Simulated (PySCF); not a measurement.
**Ge(OEt)2H2: NMR shifts, electronic excitations, spin-spin couplings and core binding energies at several levels of theory**

Aim: compute the NMR shifts, electronic excitations, spin-spin couplings and core binding energies of Ge(OEt)2H2 (`[H][Ge]([H])([O]CC)[O]CC`) at several levels, and see how far they spread and what each costs.

The runs use PySCF 2.14.0, with density-fitted response routines of our own; the level of theory stands in each step. All values are computed, except where a source is named. Atoms are numbered from 0 throughout.

## 1. Starting geometry

19 atoms, charge 0, multiplicity 1; geometry from: GFN2-xTB. The atoms were then displaced at random by about 0.03 Å, so the start is not that level's minimum.

Bonds of the start (Å): Ge0–O1 1.71, Ge0–O9 1.66, Ge0–H17 1.63, Ge0–H18 1.51, O1–C2 1.43, C2–C3 1.61, C2–H4 1.06, C2–H5 1.05, C3–H6 1.14, C3–H7 1.05, C3–H8 1.04, O9–C10 1.41, C10–C11 1.56, C10–H12 1.11, C10–H13 1.12, C11–H14 1.09, C11–H15 1.11, C11–H16 1.04.

## 2. Relaxing the molecule at PBE0-D3(BJ)/def2-SVP

The job: settings as JSON, then the geometry in Å.

```
{"job": {"xc": "PBE0", "basis": "def2-SVP", "d3": "d3bj", "grid": 1, "maxiter": 40, "shake": 0.03, "kind": "geom"}, "charge": 0, "multiplicity": 1}
Ge    -0.926650    -0.108820    -0.684030
O     -0.838690     0.181980     1.002690
C     -1.895500     0.209530     1.971700
C     -1.083150     0.061440     3.351430
H     -2.384370     1.149690     1.919790
H     -2.569760    -0.576460     1.822840
H     -1.909460     0.085670     4.143090
H     -0.614160    -0.880560     3.396080
H     -0.467640     0.867870     3.578190
O      0.681930    -0.067270    -1.079570
C      1.259550    -0.105800    -2.366510
C      2.814040    -0.111400    -2.198510
H      0.876610    -0.960530    -2.967620
H      0.935110     0.790300    -2.954790
H      3.270890    -0.162140    -3.188610
H      3.111480     0.810970    -1.648770
H      3.097580    -0.960330    -1.659770
H     -1.739390     1.141120    -1.347430
H     -1.681180    -1.371800    -1.005610
```

On the command line:

```
$ OMP_NUM_THREADS=1 python probes_run.py task.json out
```

The driver reads the jobs from task.json and runs them one after another.

The log of the run:

```text
step   0  E = -2385.98329792  max force = 0.110532
step   1  E = -2386.01227411  max force = 0.042992
step   2  E = -2386.01830973  max force = 0.007398
step   3  E = -2386.01903184  max force = 0.002058
step   4  E = -2386.01924511  max force = 0.002720
step   5  E = -2386.01937540  max force = 0.001485
step   6  E = -2386.01942474  max force = 0.000752
step   7  E = -2386.01946615  max force = 0.000833
step   8  E = -2386.01950970  max force = 0.001267
step   9  E = -2386.01955477  max force = 0.001161
step  10  E = -2386.01958113  max force = 0.000496
step  11  E = -2386.01959837  max force = 0.000574
step  12  E = -2386.01961233  max force = 0.001165
step  13  E = -2386.01961926  max force = 0.001894
step  14  E = -2386.01965008  max force = 0.000959
step  15  E = -2386.01967011  max force = 0.000640
step  16  E = -2386.01967943  max force = 0.001240
step  17  E = -2386.01971159  max force = 0.002404
step  18  E = -2386.01980815  max force = 0.003425
step  19  E = -2386.02001461  max force = 0.003899
step  20  E = -2386.02021858  max force = 0.002252
step  21  E = -2386.02042366  max force = 0.001250
step  22  E = -2386.02055544  max force = 0.002048
step  23  E = -2386.02099082  max force = 0.005007
step  24  E = -2386.02159479  max force = 0.008098
step  25  E = -2386.02249726  max force = 0.008680
step  26  E = -2386.02406201  max force = 0.003806
step  27  E = -2386.02337533  max force = 0.007601
step  28  E = -2386.02453303  max force = 0.003097
step  29  E = -2386.02484728  max force = 0.001745
step  30  E = -2386.02516904  max force = 0.002068
step  31  E = -2386.02489809  max force = 0.005022
step  32  E = -2386.02556090  max force = 0.002178
step  33  E = -2386.02581692  max force = 0.001792
step  34  E = -2386.02594484  max force = 0.001667
step  35  E = -2386.02600746  max force = 0.001256
step  36  E = -2386.02616926  max force = 0.001201
step  37  E = -2386.02646051  max force = 0.005800
step  38  E = -2386.02666702  max force = 0.003752
step  39  E = -2386.02696166  max force = 0.001409
step  40  E = -2386.02702001  max force = 0.001045
optimisation not converged
```

Run time: 10 min. Hardware: 1 thread of Arm Neoverse V2, shared host; peak memory 0.74 GiB.

Along the way: (not every step is listed)

| step | energy from step 0 (eV) | largest force component (eV/Å) |
| --- | --- | --- |
| 0 | 0.0000 | 5.6838 |
| 1 | -0.7885 | 2.2107 |
| 2 | -0.9527 | 0.3804 |
| 3 | -0.9724 | 0.1058 |
| 4 | -0.9782 | 0.1399 |
| 5 | -0.9817 | 0.0764 |
| 6 | -0.9831 | 0.0387 |
| 7 | -0.9842 | 0.0428 |
| 8 | -0.9854 | 0.0652 |
| 10 | -0.9873 | 0.0255 |
| 12 | -0.9882 | 0.0599 |
| 14 | -0.9892 | 0.0493 |
| 16 | -0.9900 | 0.0638 |
| 18 | -0.9935 | 0.1761 |
| 20 | -1.0047 | 0.1158 |
| 22 | -1.0138 | 0.1053 |
| 24 | -1.0421 | 0.4164 |
| 26 | -1.1092 | 0.1957 |
| 28 | -1.1221 | 0.1593 |
| 30 | -1.1394 | 0.1063 |
| 32 | -1.1500 | 0.1120 |
| 34 | -1.1605 | 0.0857 |
| 35 | -1.1622 | 0.0646 |
| 36 | -1.1666 | 0.0618 |
| 37 | -1.1745 | 0.2982 |
| 38 | -1.1801 | 0.1929 |
| 39 | -1.1882 | 0.0725 |
| 40 | -1.1897 | 0.0537 |

Distances of close pairs at the start and the end, largest changes first:

| bond | before (Å) | after (Å) | change (Å) |
| --- | --- | --- | --- |
| Ge0–O9 | 1.657 | 1.776 | +0.119 |
| Ge0–H17 | 1.632 | 1.534 | -0.097 |
| C2–C3 | 1.608 | 1.515 | -0.093 |
| C2–H5 | 1.046 | 1.109 | +0.063 |
| C3–H8 | 1.040 | 1.101 | +0.061 |
| Ge0–O1 | 1.714 | 1.772 | +0.058 |
| C11–H16 | 1.045 | 1.100 | +0.056 |
| C10–C11 | 1.564 | 1.511 | -0.052 |

The next job starts from the end point, and lists it.

The optimisation stopped before it met its thresholds, so this geometry is not quite a stationary point, and what follows inherits that.

| at the end point | value |
| --- | --- |
| point group (found at 0.08 Å tolerance) | C1 |
| rotational constants (GHz, main isotopes) | 2.055, 1.320, 0.877 |
| dipole moment (D) | 0.18 |

## 3. NMR shieldings: PBE0/pcSseg-2+pcSseg-1

The job: settings as JSON, then the geometry in Å.

```
{"job": {"kind": "nmr", "xc": "PBE0", "basis": {"default": "pcSseg-1", "Ge": "pcSseg-2"}}, "charge": 0, "multiplicity": 1}
Ge    -1.629529    -0.464564    -0.951701
O     -1.846854     0.684953     0.378969
C     -1.654099     0.301189     1.719438
C     -0.199810     0.350750     2.142608
H     -2.246749     0.993391     2.342204
H     -2.063552    -0.713374     1.903485
H     -0.102946     0.141815     3.219454
H      0.403965    -0.385545     1.590031
H      0.218944     1.350224     1.948662
O      0.096707    -0.827390    -1.161227
C      1.001263     0.196004    -1.511434
C      2.413402    -0.320453    -1.361435
H      0.826340     0.523060    -2.555807
H      0.855092     1.087358    -0.870947
H      3.146549     0.450630    -1.643437
H      2.602543    -0.620510    -0.320061
H      2.568627    -1.201392    -2.002171
H     -2.184546     0.262324    -2.183848
H     -2.268109    -1.815010    -0.598193
```

With the program's defaults for keys left out, this is: GIAO PBE0/pcSseg-1 Ge:pcSseg-2 NMR shielding, non-relativistic, gas phase.

The log of the run:

```text
coarse grid: 68160 points
cycle   1  E = -2386.2981671885  dE = -9.284e-02  |g| = 1.393e+00  |ddm| = 3.565e+00
cycle   2  E = -2385.8916186185  dE =  4.065e-01  |g| = 2.085e+00  |ddm| = 1.971e+00
cycle   3  E = -2386.5030598709  dE = -6.114e-01  |g| = 2.451e-01  |ddm| = 1.488e+00
cycle   4  E = -2386.5128279341  dE = -9.768e-03  |g| = 1.004e-01  |ddm| = 2.030e-01
cycle   5  E = -2386.5140701698  dE = -1.242e-03  |g| = 1.231e-02  |ddm| = 6.011e-02
cycle   6  E = -2386.5140859177  dE = -1.575e-05  |g| = 4.650e-03  |ddm| = 9.116e-03
cycle   7  E = -2386.5140901921  dE = -4.274e-06  |g| = 1.303e-03  |ddm| = 3.587e-03
final grid: 144752 points
cycle   8  E = -2386.5141126249  dE =  5.331e-07  |g| = 2.249e-03  |ddm| = 2.760e-03
cycle   9  E = -2386.5141104741  dE =  2.151e-06  |g| = 4.131e-03  |ddm| = 4.117e-03
cycle  10  E = -2386.5141135416  dE = -3.067e-06  |g| = 1.503e-04  |ddm| = 2.673e-03
cycle  11  E = -2386.5141135468  dE = -5.206e-09  |g| = 1.920e-05  |ddm| = 1.171e-04
cycle  12  E = -2386.5141135468  dE = -6.003e-11  |g| = 4.772e-06  |ddm| = 1.504e-05
converged SCF energy = -2386.5141135468

GIAO shielding tensors (ppm)
atom      isotropic    diamagn.    paramagn.     s11        s22        s33       span
  0 Ge    1324.376    2759.912   -1435.536   1273.601   1297.708   1401.819    128.218
  1 O      264.205     395.419    -131.214    203.347    259.313    329.955    126.609
  2 C      118.210     242.363    -124.153     87.480    101.067    166.084     78.604
  3 C      162.830     250.916     -88.086    143.479    160.827    184.184     40.705
  4 H       27.262      27.475      -0.213     21.736     26.671     33.380     11.644
  5 H       27.545      29.526      -1.981     22.787     27.154     32.694      9.907
  6 H       30.331      29.058       1.273     26.254     27.202     37.537     11.283
  7 H       29.692      33.632      -3.940     25.152     29.998     33.926      8.774
  8 H       29.802      31.577      -1.775     26.992     28.082     34.333      7.341
  9 O      259.002     396.915    -137.913    179.091    286.947    310.968    131.877
 10 C      122.723     245.301    -122.578     93.507    108.396    166.268     72.761
 11 C      164.003     246.864     -82.861    147.011    161.271    183.727     36.716
 12 H       27.615      29.735      -2.120     22.407     27.392     33.046     10.639
 13 H       27.362      33.457      -6.095     22.239     28.534     31.313      9.075
 14 H       30.265      27.634       2.632     26.438     27.108     37.250     10.812
 15 H       29.927      30.555      -0.628     25.723     29.502     34.557      8.834
 16 H       29.803      28.031       1.772     26.072     27.803     35.534      9.462
 17 H       25.945      29.181      -3.235     19.633     20.968     37.235     17.601
 18 H       26.038      29.468      -3.430     19.996     21.169     36.949     16.953
```

Run time: 46 s. Hardware: 1 thread of Arm Neoverse V2, shared host; peak memory 1.2 GiB.

The references, computed at this level on geometries of the same kind, shield at (ppm): ¹H TMS 31.27, ¹³C TMS 184.4, ¹⁷O H2O 334.6. Their shielding less the atom's gives the shift. The references are single molecules in the gas phase, so shifts against H2O, NH3, PH3, H3PO4 or CFCl3 are not on the usual liquid scales and can be off by tens of ppm. Atoms listed in one row are averaged.

| atoms | environment | σ (ppm) | δ (ppm) |
| --- | --- | --- | --- |
| C2, C10 | carbon bonded to C, O, 2 H | 120.5 | 63.9 |
| C3, C11 | carbon bonded to C, 3 H | 163.4 | 21.0 |
| H17, H18 | hydrogen on a germanium bonded to 2 O | 25.99 | 5.28 |
| H4, H5, H12, H13 | hydrogen on a carbon bonded to C, O | 27.45 | 3.82 |
| H6, H7, H8, H14, H15, H16 | hydrogen on a carbon bonded to C | 29.97 | 1.30 |
| Ge0 | germanium bonded to 2 O, 2 H | 1324 | – |
| O1, O9 | oxygen bonded to C, Ge | 261.6 | 73.0 |

Charges from the same density, by scheme (e):

| atoms | Mulliken | IAO | Hirshfeld | ESP fit |
| --- | --- | --- | --- | --- |
| Ge0 | 0.65 | 1.04 | 0.48 | 0.50 |
| O1, O9 | -0.59 | -0.62 | -0.25 | -0.48 |
| C2, C10 | 0.02 | -0.04 | 0.00 | 0.36 |
| C3, C11 | -0.31 | -0.42 | -0.12 | -0.42 |

Mayer bond orders: Ge0–O1 1.02, Ge0–O9 1.01, O1–C2 0.90, C2–C3 1.06, O9–C10 0.87, C10–C11 1.07.

With diffuse functions Mulliken charges and Mayer bond orders lose their meaning; the other schemes are steadier.

The fields below are evaluated on a grid from the run's orbitals.

Frontier orbitals at PBE0/pcSseg-2+pcSseg-1, with the share of their density that lies nearest to each atom:

| orbital | energy (eV) | lies on |
| --- | --- | --- |
| HOMO | -7.74 | O9 50 %; O1 15 %; H12, H13 about 9 % each |
| LUMO | 0.78 | H17, H18 about 20 % each; Ge0 17 %; O1, O9 about 12 % each |

ELF in a plane through or near 6 of the atoms.

Ten even steps from ' ' (0.00) to '@' (1.00):
```
                                                        
                                                        
                                                        
                                                        
                                                        
                            ..==++--......              
        ++%%%%++..          --@@@@@@++::..              
      --@@@@@@@@==          ::%%@@@@**::                
      --@@@@@@@@==..::++++    --****++--==%%@@**        
        ==##**====++%%@@@@::      ::==**@@@@@@@@--      
              --**----%%==  ..++%%####==##@@@@%%..      
            ==@@@@@@**::    ..**##++##++    ::..        
            ##@@@@@@--    ....::**%%%%##::              
            ::##%%--    --**--::..--====..              
                      --@@@@@@%%::                      
                      %%@@@@@@@@##..                    
                      ++@@@@@@@@++                      
                        ..++++::                        
                                                        
                                                        
```
The map spans 11.9 Å across and 11.2 Å up, centred on the molecule. Atoms in the plane (x, y in Å): O1 (1.6, -0.9), H4 (3.3, 0.2), H8 (1.3, 1.7), H12 (-2.4, -1.1), H14 (-3.4, 1.2), H17 (0.0, -3.0).

log10 of the density (e/Å³) in the same plane.

Ten even steps from ' ' (-4.0) to '@' (1.6):
```
                                                        
                                                        
                                                        
                              ............              
            ........      ..::::--------::..            
      ..::::::::::::::....::--====++====--::..          
    ..::--========----::::--==++******++==--::..        
    ..--==++****++====------==**####**++====--::..      
    ::--==**##****++++++======++********++++++==::..    
    ..--==++++******####**++====++****######**==--..    
      ::::--==++**######**++++**######******++==--..    
      ..::--==**####****++++++**%%@@%%**++====--::      
        ..--==++****++++++++****######++==--::..        
          ::--==========++******++++++==--::..          
            ..::::::--==++**##**++==----::              
                ....--==++****++==--::..                
                  ..::--==++++==--::..                  
                    ..::::----::::..                    
                        ........                        
                                                        
```
The map spans 11.9 Å across and 11.2 Å up, centred on the molecule. Atoms in the plane (x, y in Å): O1 (1.6, -0.9), H4 (3.3, 0.2), H8 (1.3, 1.7), H12 (-2.4, -1.1), H14 (-3.4, 1.2), H17 (0.0, -3.0).

On the surface of density 0.002 e/bohr³ the electrostatic potential runs from -1.39 V near O1 to 1.05 V near H18.

[end of part 1 of 3]
